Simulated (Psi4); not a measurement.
# One shape, several levels: doublet CH4Se−

Wanted: a comparison of 3 runs (U-wB97X-V/def2-SVPD, UDSD-PBEP86/def2-SVPD, UTPSSh/def2-SVPD) of doublet CH4Se−. 

The results are computed with Psi4 1.11.

1 further run of the same task is left out (set aside as unsound or not needed).

## Step 1: The molecule

CH4Se−: 6 atoms, total charge -1, spin state doublet. As SMILES of the parent species, `C[SeH]`. The coordinates come from a PBE0-D4/def2-TZVP relaxation. That shape belongs to the parent species and isn't relaxed for this state.

Bond lengths: C1–Se2 1.949 Å, C1–H3 1.087 Å, C1–H4 1.089 Å, C1–H5 1.088 Å, Se2–H6 1.468 Å. Angles: C1–Se2–H6 95.4°, Se2–C1–H3 110.6°, Se2–C1–H4 106.0°, Se2–C1–H5 110.6°, H3–C1–H4 109.3°, H3–C1–H5 110.9°, H4–C1–H5 109.3°.

## Step 2: A single-point energy at U-wB97X-V/def2-SVPD (run 1)

Contents of ch4se_ase.py:

```python
import numpy as np
from ase.calculators.psi4 import Psi4
from ase import Atoms

atoms = Atoms(['C', 'Se', 'H', 'H', 'H', 'H'], positions=[
    [-0.134400, -0.353500, -0.393800],
    [0.854300, 0.256800, 1.170700],
    [-1.197900, -0.413200, -0.174800],
    [0.243900, -1.350000, -0.617200],
    [0.051300, 0.300400, -1.242700],
    [0.182800, 1.559600, 1.257800],
])
calc = Psi4(atoms=atoms, method='wb97x-v', basis='def2-SVPD', memory='1600MB', num_threads=1, charge=-1, multiplicity=2, label='calc', reference='uks')
calc.psi4.set_options({'puream': True, 'e_convergence': 1e-09, 'd_convergence': 1e-08, 'scf_type': 'pk', 'dft_radial_points': 99, 'dft_spherical_points': 590, 'maxiter': 100})
atoms.calc = calc

print(f'energy: {atoms.get_potential_energy():.6f} eV')
```

On the command line:

```bash
$ python ch4se_ase.py
```

calc.dat:

```text
[...]
  Running in c1 symmetry.
[...]
  Nuclear repulsion =  100.472744601353170
[...]
  Multiplicity = 2
[...]
  Nalpha       = 23
  Nbeta        = 22
[...]
    Number of basis functions: 93
[...]
   @UKS iter   1: -2440.54205903054208   -1.87059e+00   2.10199e-02 DIIS/ADIIS
[...]
   @UKS iter  23: -2441.44960008979524   -4.82032e-11   9.76876e-09 DIIS
[...]
   @S^2 Observed:                7.516009779E-01
[...]
    Orbital Energies [Eh]
    ---------------------
    Alpha Occupied:
       1A   -453.456519     2A    -57.890687     3A    -51.949362
       4A    -51.948464     5A    -51.946153     6A    -10.124937
       7A     -7.730294     8A     -5.678477     9A     -5.675585
      10A     -5.666870    11A     -2.039119    12A     -2.038096
      13A     -2.031000    14A     -2.028828    15A     -2.027409
      16A     -0.708648    17A     -0.581330    18A     -0.373124
      19A     -0.362761    20A     -0.303007    21A     -0.248816
      22A     -0.148512    23A      0.055092
    Alpha Virtual:
      24A      0.197700    25A      0.211143    26A      0.223450
[...]
  @UKS Final Energy: -2441.44960008979524
   => Energetics <=
    Nuclear Repulsion Energy =            100.4727446013531704
    One-Electron Energy =               -3604.6637179387089418
    Two-Electron Energy =                1135.3162276966611444
    DFT Exchange-Correlation Energy =     -72.7582886708444931
    Empirical Dispersion Energy =           0.0000000000000000
    VV10 Nonlocal Energy =                  0.1834342217444737
    Total Energy =                      -2441.4496000897947852
[...]
 Multipole Moments:
 ------------------------------------------------------------------------------------
     Multipole            Electronic (a.u.)      Nuclear  (a.u.)        Total (a.u.)
 ------------------------------------------------------------------------------------
 L = 1.  Multiply by 2.5417464519 to convert [e a0] to [Debye]
 Dipole X            :          5.0861293           -5.1333373           -0.0472081
 Dipole Y            :          1.6580920           -1.5188120            0.1392800
 Dipole Z            :          7.0563435           -7.0183588            0.0379846
 Magnitude           :                                                    0.1518893
[...]
```

The script printed:

```text
energy: -66435.227527 eV
```

Wall time 5.4 min (1 thread of Intel Xeon Platinum 8259CL at 2.50GHz (Skylake/Cascade Lake), shared host); peak memory 0.9 GiB.

## Step 3: A single-point energy at UDSD-PBEP86/def2-SVPD (density fitting for correlation) (run 2)

Contents of ch4se.json:

```json
{
  "schema_name": "qcschema_input",
  "schema_version": 1,
  "molecule": {
    "schema_name": "qcschema_molecule",
    "schema_version": 2,
    "symbols": ["C", "Se", "H", "H", "H", "H"],
    "geometry": [-0.25397919, -0.66801819, -0.74417415, 1.61439303, 0.48528167, 2.21230237, -2.26370292, -0.78083483, -0.33032413, 0.4609042, -2.55113027, -1.16633896, 0.09694295, 0.56767373, -2.34836266, 0.34544194, 2.94721686, 2.37689752],
    "molecular_charge": -1,
    "molecular_multiplicity": 2,
    "fix_symmetry": "c1"
  },
  "driver": "energy",
  "model": {
    "method": "dsd-pbep86",
    "basis": "def2-SVPD"
  },
  "keywords": {
    "reference": "uks",
    "puream": true,
    "e_convergence": 1e-09,
    "d_convergence": 1e-08,
    "scf_type": "pk",
    "dft_radial_points": 99,
    "dft_spherical_points": 590,
    "num_frozen_docc": 10,
    "maxiter": 100
  }
}
```

On the command line:

```bash
$ psi4 --qcschema ch4se.json -n 1 --memory 1600MB
```

stdout:

```text
[...]
  Running in c1 symmetry.
[...]
  Nuclear repulsion =  100.472744672815082
[...]
  Multiplicity = 2
[...]
  Nalpha       = 23
  Nbeta        = 22
[...]
    Number of basis functions: 93
[...]
   @UKS iter   1: -2439.71683560677411   -2.19563e+00   1.92876e-02 DIIS/ADIIS
[...]
   @UKS iter  22: -2440.52492969510695   -1.36424e-12   6.95836e-09 DIIS
[...]
   @S^2 Observed:                7.516816519E-01
[...]
    Orbital Energies [Eh]
    ---------------------
    Alpha Occupied:
       1A   -458.193736     2A    -59.551480     3A    -53.318356
       4A    -53.317573     5A    -53.316239     6A    -10.721516
       7A     -8.356582     8A     -6.165625     9A     -6.162402
      10A     -6.155830    11A     -2.281328    12A     -2.279329
      13A     -2.272556    14A     -2.269832    15A     -2.268857
      16A     -0.756068    17A     -0.610023    18A     -0.381573
      19A     -0.372875    20A     -0.302927    21A     -0.242743
      22A     -0.138033    23A      0.071415
    Alpha Virtual:
      24A      0.176476    25A      0.190393    26A      0.202719
[...]
  @UKS Final Energy: -2440.52492969510695
   => Energetics <=
    Nuclear Repulsion Energy =            100.4727446728150824
    One-Electron Energy =               -3604.5175125742362070
    Two-Electron Energy =                1090.2097477933170921
    DFT Exchange-Correlation Energy =     -26.6899095870029619
    Empirical Dispersion Energy =           0.0000000000000000
    VV10 Nonlocal Energy =                  0.0000000000000000
    Total Energy =                      -2440.5249296951069482
[...]
 Multipole Moments:
 ------------------------------------------------------------------------------------
     Multipole            Electronic (a.u.)      Nuclear  (a.u.)        Total (a.u.)
 ------------------------------------------------------------------------------------
 L = 1.  Multiply by 2.5417464519 to convert [e a0] to [Debye]
 Dipole X            :          4.8250381           -5.1333373           -0.3082993
 Dipole Y            :          1.6071734           -1.5188120            0.0883614
 Dipole Z            :          6.7170028           -7.0183588           -0.3013560
 Magnitude           :                                                    0.4400814
[...]
```

The result, in JSON:

```text
{
 "driver": "energy",
 "model": {
  "method": "dsd-pbep86",
  "basis": "def2-SVPD"
 },
 "success": true,
 "return_result": -2440.744943340702,
 "properties": {
  "calcinfo_nbasis": 93,
  "calcinfo_nmo": 93,
  "calcinfo_nalpha": 23,
  "calcinfo_nbeta": 22,
  "calcinfo_natom": 6,
  "nuclear_repulsion_energy": 100.47274467281508,
  "return_energy": -2440.744943340702,
  "scf_one_electron_energy": -3604.517512574236,
  "scf_two_electron_energy": 1090.209747793317,
  "scf_xc_energy": -26.689909587002962,
  "scf_dipole_moment": [-0.3082992500196333, 0.08836142066838737, -0.3013560021874353],
  "scf_total_energy": -2440.524929695107,
  "scf_iterations": 22
 }
}
```

Wall time 55 s (1 thread of Intel Xeon Platinum 8259CL at 2.50GHz (Skylake/Cascade Lake), shared host); peak memory 0.79 GiB.

## Step 4: Energy and gradient at UTPSSh/def2-SVPD (run 3)

Contents of job.in:

```
memory 1600 MB

molecule system {
  -1 2
  C     -0.25397919    -0.66801819    -0.74417415
  Se     1.61439303     0.48528167     2.21230237
  H     -2.26370292    -0.78083483    -0.33032413
  H      0.46090420    -2.55113027    -1.16633896
  H      0.09694295     0.56767373    -2.34836266
  H      0.34544194     2.94721686     2.37689752
  units bohr
  symmetry c1
}

set basis def2-SVPD
set reference uks
set puream true
set e_convergence 1e-09
set d_convergence 1e-08
set scf_type pk
set dft_radial_points 99
set dft_spherical_points 590
set maxiter 100

e, wfn = gradient("tpssh", return_wfn=True)
oeprop(wfn, "MAYER_INDICES", "MULLIKEN_CHARGES", "LOWDIN_CHARGES")
print_variables()
```

On the command line:

```bash
$ psi4 -n 1 job.in job.out
```

job.out, cut to the lines that bear on the results:

```text
[...]
  Running in c1 symmetry.
[...]
  Nuclear repulsion =  100.472744672815082
[...]
  Multiplicity = 2
[...]
  Nalpha       = 23
  Nbeta        = 22
[...]
    Number of basis functions: 93
[...]
   @UKS iter   1: -2440.49897132327033   -1.47477e+00   2.27922e-02 DIIS/ADIIS
[...]
   @UKS iter  17: -2441.63854005011035   -1.63709e-11   8.87682e-09 DIIS
[...]
   @S^2 Observed:                7.505292828E-01
[...]
  @UKS Final Energy: -2441.63854005011035
   => Energetics <=
    Nuclear Repulsion Energy =            100.4727446728150824
    One-Electron Energy =               -3604.0996966541370057
    Two-Electron Energy =                1146.8892511558965452
    DFT Exchange-Correlation Energy =     -84.9008392246849724
    Empirical Dispersion Energy =           0.0000000000000000
    VV10 Nonlocal Energy =                  0.0000000000000000
    Total Energy =                      -2441.6385400501103504
[...]
 Multipole Moments:
 ------------------------------------------------------------------------------------
     Multipole            Electronic (a.u.)      Nuclear  (a.u.)        Total (a.u.)
 ------------------------------------------------------------------------------------
 L = 1.  Multiply by 2.5417464519 to convert [e a0] to [Debye]
 Dipole X            :          4.7043404           -5.1333373           -0.4289969
 Dipole Y            :          1.4790955           -1.5188120           -0.0397165
 Dipole Z            :          6.4901216           -7.0183588           -0.5282372
 Magnitude           :                                                    0.6816526
[...]
  -Total Gradient:
     Atom            X                  Y                   Z
    ------   -----------------  -----------------  -----------------
       1        0.005816915916    -0.001201313749     0.006064388849
       2       -0.021207830369     0.005241088339    -0.021289678420
       3        0.011370358064     0.000723187914    -0.000690992165
       4       -0.003181937563     0.007113980492     0.001028242946
       5       -0.000650969135    -0.006125713306     0.009553018426
       6        0.007846569003    -0.005747007482     0.005329771355
[...]
  Mulliken Charges: (a.u.)
   Center  Symbol    Alpha    Beta     Spin     Total
       1     C     2.55637  2.97926 -0.42290  0.46437
       2    SE    18.53510 17.11517  1.41993 -1.65027
       3     H     0.51299  0.49083  0.02215 -0.00382
[...]
```

It took 3.1 min on 1 thread of Intel Xeon Platinum 8259CL at 2.50GHz (Skylake/Cascade Lake), shared host; peak memory 0.89 GiB.

## Step 5: The series

| run | level | frozen core orbitals | fitting correlation | energy (Eh) | HOMO energy (eV) | LUMO energy (eV) | ⟨S²⟩ | wall time |
| --- | --- | --- | --- | --- | --- | --- | --- | --- |
| 1 | U-wB97X-V/def2-SVPD | 0 | – | -2441.449600 | 1.50 | 5.38 | 0.752 | 5.4 min |
| 2 | UDSD-PBEP86/def2-SVPD (density fitting for correlation) | 10 | density fitting | -2440.744943 | 1.94 | 4.80 | 0.752 | 55 s |
| 3 | UTPSSh/def2-SVPD | 0 | – | -2441.638540 | 2.67 | 3.31 | 0.751 | 3.1 min |

## Step 6: Summary of results

| quantity | value |
| --- | --- |
| run 3: total energy | -2441.63854 Eh |
| run 3: HOMO energy (highest over α and β) | 2.67 eV |
| run 3: LUMO energy (lowest over α and β) | 3.31 eV |
| run 3: ⟨S²⟩ | 0.751 |
| run 3: largest force on an atom | 1.569 eV/Å |

In words: Totals of different functionals can't be ranked against each other. In runs 1, 2, 3 the HOMO lies above zero, so the outermost electron may be held by the basis alone. All runs together took 9.4 min, the longest 5.4 min.
